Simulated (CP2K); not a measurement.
**C2H6AsB (SMILES C=CB[AsH2]): GFN2-xTB**

Aim: the vertical ionisation energy of C2H6AsB at GFN2-xTB, from 2 runs. 

The calculation is run with CP2K 2026.2.

2 further runs of the same task are left out: 2 set aside as unsound or not needed.

## (1) Starting point

The species is C2H6AsB (10 atoms), meant as a singlet with charge 0. SMILES: `C=CB[AsH2]`. The shape comes from GFN2-xTB, which is rough for such elements, and wasn't checked as a minimum. This is one conformer, not always the lowest.

Bond lengths: C1–C2 1.334 Å, C2–B3 1.544 Å, B3–As4 2.032 Å, C1–H5 1.081 Å, C1–H6 1.079 Å, C2–H7 1.089 Å, B3–H8 1.175 Å, As4–H9 1.509 Å, As4–H10 1.509 Å. Some angles: C1–C2–B3 123.8°, C2–B3–As4 120.7°, C1–C2–H7 116.7°, B3–C2–H7 119.5°, C2–C1–H5 123.1°, C2–C1–H6 121.2°, C2–B3–H8 118.3°, As4–B3–H8 121.0°, B3–As4–H9 92.1°, B3–As4–H10 92.5°.

## (2) Energy and forces at GFN2-xTB

The input, molecule.xyz:

```xyz
10

C      1.317270     1.299070    -0.406030
C      0.339790     0.548230     0.104590
B     -0.192090    -0.739270    -0.560800
As    -1.675870    -1.821590     0.309110
H      1.680960     2.197990     0.071260
H      1.793800     1.038990    -1.338340
H     -0.091080     0.881720     1.047300
H      0.288710    -1.080390    -1.577040
H     -1.014020    -1.743500     1.662540
H     -2.447470    -0.581260     0.687410
```

The input, mol.inp:

```
&GLOBAL
   PROJECT_NAME mol
   RUN_TYPE ENERGY_FORCE
   PRINT_LEVEL MEDIUM
&END

&FORCE_EVAL
   METHOD Quickstep
   &DFT
      &QS
         METHOD XTB
         EPS_DEFAULT 1.0E-10
         &XTB
            GFN_TYPE TBLITE
            &TBLITE
               METHOD GFN2
            &END
            CHECK_ATOMIC_CHARGES F
         &END
      &END
      &POISSON
         PERIODIC NONE
         POISSON_SOLVER ANALYTIC
      &END
      &SCF
         SCF_GUESS ATOMIC
         EPS_SCF 1.0E-06
         MAX_SCF 150
         ADDED_MOS 8
         &DIAGONALIZATION
            ALGORITHM STANDARD
         &END
         &MIXING
            METHOD DIRECT_P_MIXING
            ALPHA 0.4
         &END
         &SMEAR ON
            METHOD FERMI_DIRAC
            ELECTRONIC_TEMPERATURE [K] 300
         &END
      &END
      &PRINT
         &MOMENTS
            PERIODIC F
            REFERENCE COM
            MAX_MOMENT 1
         &END
         &MO ON
            ENERGIES T
            OCCUPATION_NUMBERS T
            NDIGITS 6
            &EACH
               QS_SCF 0
            &END
            ADD_LAST NUMERIC
         &END
         &HIRSHFELD OFF
         &END
      &END
   &END
   &SUBSYS
      &CELL
         ABC 16.2 16 15.2
         PERIODIC NONE
      &END
      &TOPOLOGY
         COORD_FILE_NAME molecule.xyz
         COORD_FILE_FORMAT XYZ
         &CENTER_COORDINATES
         &END
      &END
   &END
   &PRINT
      &FORCES ON
      &END
   &END
&END
```

Started as:

```bash
$ OMP_NUM_THREADS=1 cp2k.psmp -i mol.inp -o mol.out
```

Standard output:

```text
CP2K| version string:                                       CP2K version 2026.2
[...]
 GLOBAL| Method name                                                        CP2K
[...]
 GLOBAL| Run type                                                   ENERGY_FORCE
[...]
                             - Atoms:                                         10
[...]
                             - Spherical basis functions:                     27
[...]
 Number of electrons:                                                         22
[...]
  *** SCF run converged in    19 steps ***
[...]
  Fermi energy:                                                -0.32214870365339
[...]
 TB_DIPOLE| Moment [Debye]          0.29779752       0.20322961      -0.20970469
 TB_DIPOLE| Derivative [a.u.]       0.00000000       0.00000000       0.00000000
[...]
 ENERGY| Total FORCE_EVAL ( QS ) energy [hartree]            -10.867212207536918
 FORCES| Atomic forces [hartree/bohr]
 FORCES|   Atom     x               y               z               |f|
 FORCES|      1  1.01088776E-05  4.38211410E-04 -1.45907918E-04   4.61974620E-04
 FORCES|      2 -3.35563602E-04  2.35719856E-06  2.07056334E-04   3.94310554E-04
 FORCES|      3  3.06787293E-04 -3.19026719E-05  2.07540001E-06   3.08448587E-04
 FORCES|      4 -5.91637481E-05  1.24845567E-05 -2.28464827E-04   2.36331103E-04
 FORCES|      5 -3.06117007E-05 -1.53346706E-04  6.58967827E-05   1.69689936E-04
 FORCES|      6  1.41971267E-04 -1.92315293E-04 -1.22697498E-04   2.68692554E-04
 FORCES|      7  2.84784490E-05 -7.68854523E-05 -1.81208833E-05   8.39688111E-05
 FORCES|      8 -5.33659302E-05 -4.82928197E-05  2.88447888E-05   7.75379957E-05
 FORCES|      9  4.52442338E-05 -4.45308811E-06  6.02393828E-05   7.54695563E-05
 FORCES|     10 -5.38851385E-05  5.41428661E-05  1.51078438E-04   1.69291915E-04
 FORCES| Sum     1.57859836E-16  1.40343195E-16  1.19668815E-16
 FORCES| Total atomic force                                       2.42768543E-16
[...]
```

It took 0.47 s on 1 thread of Arm Neoverse N1, shared host; peak memory 0.14 GiB.

## (3) The doublet cation

molecule.xyz is that of step 2.

The input, qs.inp:

```
&FORCE_EVAL
 METHOD QS
 &DFT
  CHARGE 1
  MULTIPLICITY 2
  LSD T
  &QS
   METHOD XTB
   EPS_DEFAULT 1.0E-10
   &XTB
    GFN_TYPE TBLITE
    &TBLITE
     METHOD GFN2
    &END TBLITE
    CHECK_ATOMIC_CHARGES F
   &END XTB
  &END QS
  &POISSON
   PERIODIC NONE
   POISSON_SOLVER ANALYTIC
  &END POISSON
  &SCF
   SCF_GUESS ATOMIC
   EPS_SCF 1.0E-06
   MAX_SCF 150
   ADDED_MOS 2
   &DIAGONALIZATION
    ALGORITHM STANDARD
   &END DIAGONALIZATION
   &MIXING
    METHOD DIRECT_P_MIXING
    ALPHA 0.4
   &END MIXING
  &END SCF
  &PRINT
   &MOMENTS
    PERIODIC F
    REFERENCE COM
    MAX_MOMENT 1
   &END MOMENTS
   &MO ON
    ENERGIES T
    OCCUPATION_NUMBERS T
    NDIGITS 6
    &EACH
     QS_SCF 0
    &END EACH
    ADD_LAST NUMERIC
   &END MO
   &HIRSHFELD OFF
   &END HIRSHFELD
  &END PRINT
 &END DFT
 &SUBSYS
  &CELL
   ABC 16.2 16 15.2
   PERIODIC NONE
  &END CELL
  &TOPOLOGY
   COORD_FILE_NAME molecule.xyz
   COORD_FILE_FORMAT XYZ
   &CENTER_COORDINATES
   &END CENTER_COORDINATES
  &END TOPOLOGY
 &END SUBSYS
 &PRINT
  &FORCES ON
  &END FORCES
 &END PRINT
&END FORCE_EVAL

&GLOBAL
 PROJECT_NAME qs
 RUN_TYPE ENERGY_FORCE
 PRINT_LEVEL MEDIUM
&END GLOBAL
```

Started as:

```bash
$ OMP_NUM_THREADS=1 cp2k.psmp -i qs.inp > qs.out 2>&1
```

Standard output:

```text
CP2K| version string:                                       CP2K version 2026.2
[...]
 GLOBAL| Method name                                                        CP2K
[...]
 GLOBAL| Run type                                                   ENERGY_FORCE
[...]
                             - Atoms:                                         10
[...]
                             - Spherical basis functions:                     27
[...]
 Number of electrons:                                                         11
[...]
  *** SCF run converged in    20 steps ***
[...]
  Fermi energy:                                                -0.59771958796177
[...]
 TB_DIPOLE| Moment [Debye]          2.30931565       2.70103316      -0.17459428
 TB_DIPOLE| Derivative [a.u.]       0.00000000       0.00000000       0.00000000
[...]
 ENERGY| Total FORCE_EVAL ( QS ) energy [hartree]            -10.388466981969849
 FORCES| Atomic forces [hartree/bohr]
 FORCES|   Atom     x               y               z               |f|
 FORCES|      1  5.26019736E-03 -3.13426226E-03 -1.10042411E-02   1.25931171E-02
 FORCES|      2 -2.04652096E-02 -1.11674501E-02  1.58045848E-02   2.81659661E-02
 FORCES|      3  2.42136416E-02  1.07781307E-02 -2.15274999E-02   3.41453041E-02
 FORCES|      4  5.38541221E-03  1.68083029E-02  1.10834950E-02   2.08414388E-02
 FORCES|      5 -1.61346889E-03 -2.28535681E-04  1.98585955E-03   2.56888080E-03
 FORCES|      6  1.52349730E-03  3.86560028E-04 -1.36090187E-03   2.07906868E-03
 FORCES|      7 -9.30275867E-05  7.69694964E-04  9.92520344E-04   1.25943682E-03
 FORCES|      8 -3.90352763E-03 -2.41463749E-03  2.75103356E-03   5.35127908E-03
 FORCES|      9 -4.50978722E-03 -6.24136715E-03  9.17831073E-04   7.75469268E-03
 FORCES|     10 -5.79772755E-03 -5.55643583E-03  3.57318588E-04   8.03836429E-03
 FORCES| Sum     1.81278603E-16  6.33174069E-17 -7.69783542E-17
 FORCES| Total atomic force                                       2.06873616E-16
[...]
```

It took 0.51 s on 1 thread of Arm Neoverse N1, shared host; peak memory 0.14 GiB.

## (4) What came out

At GFN2-xTB:

| quantity | value |
| --- | --- |
| singlet C2H6AsB: total energy | -10.86721 Eh |
| singlet C2H6AsB: dipole moment (from atomic charges alone) | 0.42 D |
| singlet C2H6AsB: HOMO energy | -9.95 eV |
| singlet C2H6AsB: LUMO energy | -7.87 eV |
| singlet C2H6AsB: HOMO–LUMO gap | 2.08 eV |
| singlet C2H6AsB: largest force on an atom | 0.024 eV/Å |
| doublet cation: total energy | -10.38847 Eh |
| doublet cation: HOMO energy (highest over α and β) | -16.44 eV |
| doublet cation: LUMO energy (lowest over α and β) | -16.09 eV |
| doublet cation: largest force on an atom | 1.756 eV/Å |
| vertical ionisation energy (to the doublet cation) | 13.027 eV |

The vertical ionisation energy comes to 13.03 eV (300 kcal/mol). xTB total energies overstate such differences by several eV unless an empirical shift is taken off; none is applied here. The dipole (singlet C2H6AsB) comes from point charges on the atoms alone, without atomic dipoles, so it is partial.
